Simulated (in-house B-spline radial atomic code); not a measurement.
# Kr¹¹⁺: excited configurations in jj coupling

Aim: the energies of several excited configurations of Kr¹¹⁺ above a reference configuration, each from its own self-consistent run.

Method: Dirac-Hartree-Fock, average of configuration, Fermi nucleus, basis-set limit. Code: in-house B-spline radial atomic code version 1.

## (1) The atom as given

- element: krypton (Z = 36)
- charge: +11
- electrons: 25
- configuration: 1s2 2s2 2p6 3s2 3p6 3d-4 3d+3
- Hamiltonian: Dirac-Coulomb
- nucleus: Fermi, rms radius 4.188 fm

In configurations, a minus sign after the shell means j = l − 1/2 and a plus sign j = l + 1/2; the count of electrons follows.

The run's settings:

```ini
Z = 36
electrons = 25.0
configuration = 1s2 2s2 2p6 3s2 3p6 3d-4 3d+3
hamiltonian = dirac
method = hf
spin_polarised = False
nucleus = fermi
rms_radius = 4.1884
mass_number = 84
atomic_mass = 83.91149772708
speed_of_light = 137.035999084
```

From the earlier run of the reference: total energy -2740.956414 hartree. Levels, eight at most:

```
orbital  occupation  energy (eV)  <r> (bohr)
  2s1/2           2     -2236.63      0.1824
  2p1/2           2     -2043.04      0.1572
  2p3/2           4     -1985.68      0.1609
  3s1/2           2      -553.94      0.5100
  3p1/2           2      -485.89      0.5072
  3p3/2           4      -470.65      0.5168
  3d3/2           4      -356.57      0.4948
  3d5/2           3      -353.93      0.4980
```

## (2) Run with 1s2 2s2 2p6 3s2 3p6 3d-4 3d+2 7g+1

Changes to the settings of step 1:

```diff
@@ -2,3 +2,3 @@
 electrons = 25.0
-configuration = 1s2 2s2 2p6 3s2 3p6 3d-4 3d+3
+configuration = 1s2 2s2 2p6 3s2 3p6 3d-4 3d+2 7g+1
 hamiltonian = dirac
```

From the run's result record (rounded, not every field):

```text
{
  "status": "converged",
  "iterations": 9,
  "energy [hartree]": {"total": -2729.53360842, "kinetic": 2805.94802892, "nuclear": -6318.984023, "coulomb": 867.245360084, "exact_exchange": -83.7429744286},
  "breit [hartree]": {"gaunt": 1.568628, "retardation": -0.149256, "frequency_dependence": -0.007338147},
  "qed [hartree]": {"self_energy": 1.056929, "uehling": -0.1089016, "wichmann_kroll": 0.001232735},
  "recoil [hartree]": 0.01312888,
  "total_with_corrections [hartree]": -2727.1591857,
  "orbitals [hartree, bohr; first row names the columns]": [
    ["name", "occ", "eps", "<r>"],
    ["1s1/2", 2.0, -541.47373, 0.041473],
    ["2s1/2", 2.0, -83.820212, 0.18231],
    ["2p1/2", 2.0, -76.736493, 0.15719],
    ["2p3/2", 4.0, -74.583707, 0.16073],
    ["3s1/2", 2.0, -21.628637, 0.50462],
    ["3p1/2", 2.0, -19.16426, 0.50014],
    ["3p3/2", 4.0, -18.516414, 0.50989],
    ["3d3/2", 4.0, -14.456447, 0.48261],
    ["3d5/2", 2.0, -14.34276, 0.48574],
    ["7g9/2", 1.0, -1.4727687, 5.2719]
  ],
  "sum_r [bohr^k]": {"-1": 175.528, "1": 13.62774, "2": 35.73765},
  "energy_minus_base [hartree]": 11.4228053,
  "energy_minus_base_with_corrections [hartree]": 11.4232402
}
```

Run time: 1.1 s. Hardware: 1 thread, shared host.

energy_minus_base is the energy less that of the reference run.

## (3) 1s2 2s2 2p6 3s2 3p-2 3p+3 3d-2 3d+5 7s1

Changes to the settings of step 2:

```diff
@@ -2,3 +2,3 @@
 electrons = 25.0
-configuration = 1s2 2s2 2p6 3s2 3p6 3d-4 3d+2 7g+1
+configuration = 1s2 2s2 2p6 3s2 3p-2 3p+3 3d-2 3d+5 7s1
 hamiltonian = dirac
```

Results of the run:

```text
{
  "status": "converged",
  "iterations": 8,
  "energy [hartree]": {"total": -2725.47851656, "kinetic": 2801.51202869, "nuclear": -6311.95515753, "coulomb": 866.62447878, "exact_exchange": -81.6598665048},
  "breit [hartree]": {"gaunt": 1.551319, "retardation": -0.1475025, "frequency_dependence": -0.007133758},
  "qed [hartree]": {"self_energy": 1.057134, "uehling": -0.1089399, "wichmann_kroll": 0.001233148},
  "recoil [hartree]": 0.01309465,
  "total_with_corrections [hartree]": -2723.11931164,
  "orbitals [hartree, bohr; first row names the columns]": [
    ["name", "occ", "eps", "<r>"],
    ["1s1/2", 2.0, -541.61602, 0.041467],
    ["2s1/2", 2.0, -83.748419, 0.18225],
    ["2p1/2", 2.0, -76.556735, 0.1568],
    ["2p3/2", 4.0, -74.587553, 0.16112],
    ["3s1/2", 2.0, -21.466701, 0.5054],
    ["3p1/2", 2.0, -18.821225, 0.50228],
    ["3p3/2", 3.0, -18.658417, 0.50904],
    ["3d3/2", 2.0, -14.323404, 0.48445],
    ["3d5/2", 5.0, -14.229086, 0.48679],
    ["7s1/2", 1.0, -1.9780053, 4.5629]
  ],
  "sum_r [bohr^k]": {"-1": 175.3327, "1": 12.91372, "2": 27.50061},
  "energy_minus_base [hartree]": 15.4778971,
  "energy_minus_base_with_corrections [hartree]": 15.4631142
}
```

Wall time 0.87 s (1 thread, shared host).

## (4) Run with 1s2 2s2 2p6 3s2 3p-2 3p+3 3d-1 3d+6 4f-1

Changes to the settings of step 3:

```diff
@@ -2,3 +2,3 @@
 electrons = 25.0
-configuration = 1s2 2s2 2p6 3s2 3p-2 3p+3 3d-2 3d+5 7s1
+configuration = 1s2 2s2 2p6 3s2 3p-2 3p+3 3d-1 3d+6 4f-1
 hamiltonian = dirac
```

Results of the run:

```text
{
  "status": "converged",
  "iterations": 9,
  "energy [hartree]": {"total": -2728.08547788, "kinetic": 2803.97315311, "nuclear": -6329.10860808, "coulomb": 879.959872865, "exact_exchange": -82.90989578},
  "breit [hartree]": {"gaunt": 1.54924, "retardation": -0.1474448, "frequency_dependence": -0.00715191},
  "qed [hartree]": {"self_energy": 1.057049, "uehling": -0.1089153, "wichmann_kroll": 0.001232871},
  "recoil [hartree]": 0.01311097,
  "total_with_corrections [hartree]": -2725.72835719,
  "orbitals [hartree, bohr; first row names the columns]": [
    ["name", "occ", "eps", "<r>"],
    ["1s1/2", 2.0, -541.13163, 0.041467],
    ["2s1/2", 2.0, -83.24987, 0.18224],
    ["2p1/2", 2.0, -75.999173, 0.15664],
    ["2p3/2", 4.0, -74.124513, 0.16118],
    ["3s1/2", 2.0, -20.95473, 0.50572],
    ["3p1/2", 2.0, -18.188569, 0.50352],
    ["3p3/2", 3.0, -18.210199, 0.509],
    ["3d3/2", 1.0, -13.802997, 0.4859],
    ["3d5/2", 6.0, -13.732121, 0.48716],
    ["4f5/2", 1.0, -4.6631759, 1.3939]
  ],
  "sum_r [bohr^k]": {"-1": 175.8092, "1": 9.753697, "2": 6.500381},
  "energy_minus_base [hartree]": 12.8709358,
  "energy_minus_base_with_corrections [hartree]": 12.8540687
}
```

Wall time 0.95 s (1 thread, shared host).

## (5) Configuration 1s2 2s2 2p6 3s2 3p6 3d-1 3d+5 6d-1

Changes to the settings of step 4:

```diff
@@ -2,3 +2,3 @@
 electrons = 25.0
-configuration = 1s2 2s2 2p6 3s2 3p-2 3p+3 3d-1 3d+6 4f-1
+configuration = 1s2 2s2 2p6 3s2 3p6 3d-1 3d+5 6d-1
 hamiltonian = dirac
```

Results of the run:

```text
{
  "status": "converged",
  "iterations": 12,
  "energy [hartree]": {"total": -2730.22946775, "kinetic": 2806.30171351, "nuclear": -6322.55102193, "coulomb": 869.370845574, "exact_exchange": -83.3510049079},
  "breit [hartree]": {"gaunt": 1.559878, "retardation": -0.1493022, "frequency_dependence": -0.007390618},
  "qed [hartree]": {"self_energy": 1.057476, "uehling": -0.1089015, "wichmann_kroll": 0.001232734},
  "recoil [hartree]": 0.01313027,
  "total_with_corrections [hartree]": -2727.86334561,
  "orbitals [hartree, bohr; first row names the columns]": [
    ["name", "occ", "eps", "<r>"],
    ["1s1/2", 2.0, -541.37451, 0.041473],
    ["2s1/2", 2.0, -83.716952, 0.1823],
    ["2p1/2", 2.0, -76.447102, 0.15676],
    ["2p3/2", 4.0, -74.57867, 0.16095],
    ["3s1/2", 2.0, -21.5231, 0.50471],
    ["3p1/2", 2.0, -18.677502, 0.50242],
    ["3p3/2", 4.0, -18.597975, 0.50884],
    ["3d3/2", 1.0, -14.240813, 0.49059],
    ["3d5/2", 5.0, -14.27487, 0.48546],
    ["6d3/2", 1.0, -2.4095526, 3.5801]
  ],
  "sum_r [bohr^k]": {"-1": 175.6271, "1": 11.95249, "2": 18.80798},
  "energy_minus_base [hartree]": 10.7269459,
  "energy_minus_base_with_corrections [hartree]": 10.7190802
}
```

Wall time 1.1 s (1 thread, shared host).

Radial density 4πr²n(r) and radial functions P(r) = rR(r):

```csv
r (bohr),4πr²n,3d5/2,6d3/2
0.00379,5.206,0.0000,0.0000
0.00580,10.24,0.0002,0.0000
0.00889,18.71,0.0006,0.0001
0.0136,30.36,0.0020,0.0004
0.0209,41.60,0.0066,0.0013
0.0320,44.81,0.0209,0.0041
0.0490,38.90,0.0618,0.0119
0.0750,39.73,0.1675,0.0315
0.115,52.38,0.4013,0.0734
0.176,44.27,0.8034,0.1379
0.270,26.89,1.2697,0.1807
0.413,32.38,1.4483,0.0848
0.633,18.47,1.0690,-0.2196
0.969,2.496,0.4286,-0.4012
1.49,0.06442,0.0662,0.1544
2.28,0.1197,0.0024,0.3450
3.49,0.3852,0.0000,-0.6192
5.34,0.09966,0.0000,-0.3150
8.18,0.0001179,0.0000,-0.0108
12.5,2.778e-11,0.0000,0.0000
```

On the record's full grid the radial density has clear maxima near r = 0.032, 0.14, 0.41, 1.8, 4.3 bohr.

## (6) Configuration 1s2 2s2 2p6 3s2 3p-1 3p+4 3d-4 3d+3 7g+1

Changes to the settings of step 5:

```diff
@@ -2,3 +2,3 @@
 electrons = 25.0
-configuration = 1s2 2s2 2p6 3s2 3p6 3d-1 3d+5 6d-1
+configuration = 1s2 2s2 2p6 3s2 3p-1 3p+4 3d-4 3d+3 7g+1
 hamiltonian = dirac
```

Results of the run:

```text
{
  "status": "converged",
  "iterations": 9,
  "energy [hartree]": {"total": -2724.67259041, "kinetic": 2800.20880208, "nuclear": -6308.85558709, "coulomb": 865.999357792, "exact_exchange": -82.0251631967},
  "breit [hartree]": {"gaunt": 1.550747, "retardation": -0.1474376, "frequency_dependence": -0.00736142},
  "qed [hartree]": {"self_energy": 1.057222, "uehling": -0.1089047, "wichmann_kroll": 0.001232742},
  "recoil [hartree]": 0.01310066,
  "total_with_corrections [hartree]": -2722.31399135,
  "orbitals [hartree, bohr; first row names the columns]": [
    ["name", "occ", "eps", "<r>"],
    ["1s1/2", 2.0, -541.68571, 0.041466],
    ["2s1/2", 2.0, -83.796029, 0.18224],
    ["2p1/2", 2.0, -76.645274, 0.15737],
    ["2p3/2", 4.0, -74.614365, 0.16071],
    ["3s1/2", 2.0, -21.504148, 0.50538],
    ["3p1/2", 1.0, -19.205878, 0.50003],
    ["3p3/2", 4.0, -18.543164, 0.51001],
    ["3d3/2", 4.0, -14.292849, 0.48397],
    ["3d5/2", 3.0, -14.318572, 0.48669],
    ["7g9/2", 1.0, -1.4729593, 5.2708]
  ],
  "sum_r [bohr^k]": {"-1": 175.2466, "1": 13.62258, "2": 35.72957},
  "energy_minus_base [hartree]": 16.2838233,
  "energy_minus_base_with_corrections [hartree]": 16.2684345
}
```

Wall time 1 s (1 thread, shared host).

## (7) Configuration 1s2 2s2 2p6 3s2 3p6 3d-2 3d+5

Changes to the settings of step 6:

```diff
@@ -2,3 +2,3 @@
 electrons = 25.0
-configuration = 1s2 2s2 2p6 3s2 3p-1 3p+4 3d-4 3d+3 7g+1
+configuration = 1s2 2s2 2p6 3s2 3p6 3d-2 3d+5
 hamiltonian = dirac
```

Results of the run:

```text
{
  "status": "converged",
  "iterations": 9,
  "energy [hartree]": {"total": -2740.83070745, "kinetic": 2816.86798606, "nuclear": -6375.19202552, "coulomb": 902.267388141, "exact_exchange": -84.7740561226},
  "breit [hartree]": {"gaunt": 1.563192, "retardation": -0.1496268, "frequency_dependence": -0.00735272},
  "qed [hartree]": {"self_energy": 1.056777, "uehling": -0.1088514, "wichmann_kroll": 0.001232166},
  "recoil [hartree]": 0.01312475,
  "total_with_corrections [hartree]": -2738.4622132,
  "orbitals [hartree, bohr; first row names the columns]": [
    ["name", "occ", "eps", "<r>"],
    ["1s1/2", 2.0, -539.88354, 0.041471],
    ["2s1/2", 2.0, -82.21185, 0.18241],
    ["2p1/2", 2.0, -74.978646, 0.15696],
    ["2p3/2", 4.0, -73.053113, 0.16103],
    ["3s1/2", 2.0, -20.362934, 0.50997],
    ["3p1/2", 2.0, -17.610183, 0.50855],
    ["3p3/2", 4.0, -17.42531, 0.51594],
    ["3d3/2", 2.0, -13.06897, 0.49516],
    ["3d5/2", 5.0, -13.038285, 0.49753]
  ],
  "sum_r [bohr^k]": {"-1": 177.0893, "1": 8.984618, "2": 4.75705},
  "energy_minus_base [hartree]": 0.125706226,
  "energy_minus_base_with_corrections [hartree]": 0.120212664
}
```

Wall time 0.51 s (1 thread, shared host).

## (8) Configuration 1s2 2s2 2p6 3s2 3p6 3d-1 3d+6

Changes to the settings of step 7:

```diff
@@ -2,3 +2,3 @@
 electrons = 25.0
-configuration = 1s2 2s2 2p6 3s2 3p6 3d-2 3d+5
+configuration = 1s2 2s2 2p6 3s2 3p6 3d-1 3d+6
 hamiltonian = dirac
```

Results of the run:

```text
{
  "status": "converged",
  "iterations": 9,
  "energy [hartree]": {"total": -2740.81660922, "kinetic": 2816.74544111, "nuclear": -6374.9239844, "coulomb": 903.394499637, "exact_exchange": -86.0325655696},
  "breit [hartree]": {"gaunt": 1.561711, "retardation": -0.1496289, "frequency_dependence": -0.007370054},
  "qed [hartree]": {"self_energy": 1.056959, "uehling": -0.108852, "wichmann_kroll": 0.001232172},
  "recoil [hartree]": 0.01312498,
  "total_with_corrections [hartree]": -2738.44943307,
  "orbitals [hartree, bohr; first row names the columns]": [
    ["name", "occ", "eps", "<r>"],
    ["1s1/2", 2.0, -539.89127, 0.041471],
    ["2s1/2", 2.0, -82.217911, 0.18241],
    ["2p1/2", 2.0, -74.925263, 0.15682],
    ["2p3/2", 4.0, -73.090882, 0.1611],
    ["3s1/2", 2.0, -20.364627, 0.50994],
    ["3p1/2", 2.0, -17.485827, 0.50926],
    ["3p3/2", 4.0, -17.488753, 0.51552],
    ["3d3/2", 1.0, -13.050164, 0.49536],
    ["3d5/2", 6.0, -13.052695, 0.49731]
  ],
  "sum_r [bohr^k]": {"-1": 177.0819, "1": 8.985523, "2": 4.757824},
  "energy_minus_base [hartree]": 0.139804451,
  "energy_minus_base_with_corrections [hartree]": 0.132992795
}
```

It took 0.5 s on 1 thread, shared host.

## (9) Energies above the reference

| net move | configuration | energy above the reference (eV) | with Breit, QED, recoil (eV) | largest <r> (bohr) |
| --- | --- | --- | --- | --- |
| 2×3d3/2 → 2×3d5/2 | 1s2 2s2 2p6 3s2 3p6 3d-2 3d+5 | 3.421 | 3.271 | 0.516 |
| 3×3d3/2 → 3×3d5/2 | 1s2 2s2 2p6 3s2 3p6 3d-1 3d+6 | 3.804 | 3.619 | 0.516 |
| 3×3d3/2 → 2×3d5/2, 6d3/2 | 1s2 2s2 2p6 3s2 3p6 3d-1 3d+5 6d-1 | 291.90 | 291.68 | 3.58 |
| 3d5/2 → 7g9/2 | 1s2 2s2 2p6 3s2 3p6 3d-4 3d+2 7g+1 | 310.83 | 310.84 | 5.27 |
| 3×3d3/2, 3p3/2 → 3×3d5/2, 4f5/2 | 1s2 2s2 2p6 3s2 3p-2 3p+3 3d-1 3d+6 4f-1 | 350.24 | 349.78 | 1.39 |
| 2×3d3/2, 3p3/2 → 2×3d5/2, 7s | 1s2 2s2 2p6 3s2 3p-2 3p+3 3d-2 3d+5 7s1 | 421.18 | 420.77 | 4.56 |
| 3p1/2 → 7g9/2 | 1s2 2s2 2p6 3s2 3p-1 3p+4 3d-4 3d+3 7g+1 | 443.11 | 442.69 | 5.27 |

**Reading.** At the bottom stands 2×3d3/2 → 2×3d5/2 (3.421 eV), at the top 3p1/2 → 7g9/2 (443.11 eV). Koopmans' estimate of the ionisation threshold is 353.93 eV; 2 configurations exceed it by over 2 % and could autoionise. Two partly filled shells share a symmetry and can mix in the average, which may lower the energy, for: 3×3d3/2 → 2×3d5/2, 6d3/2. These are averages over configurations, without correlation, not spectroscopic levels.
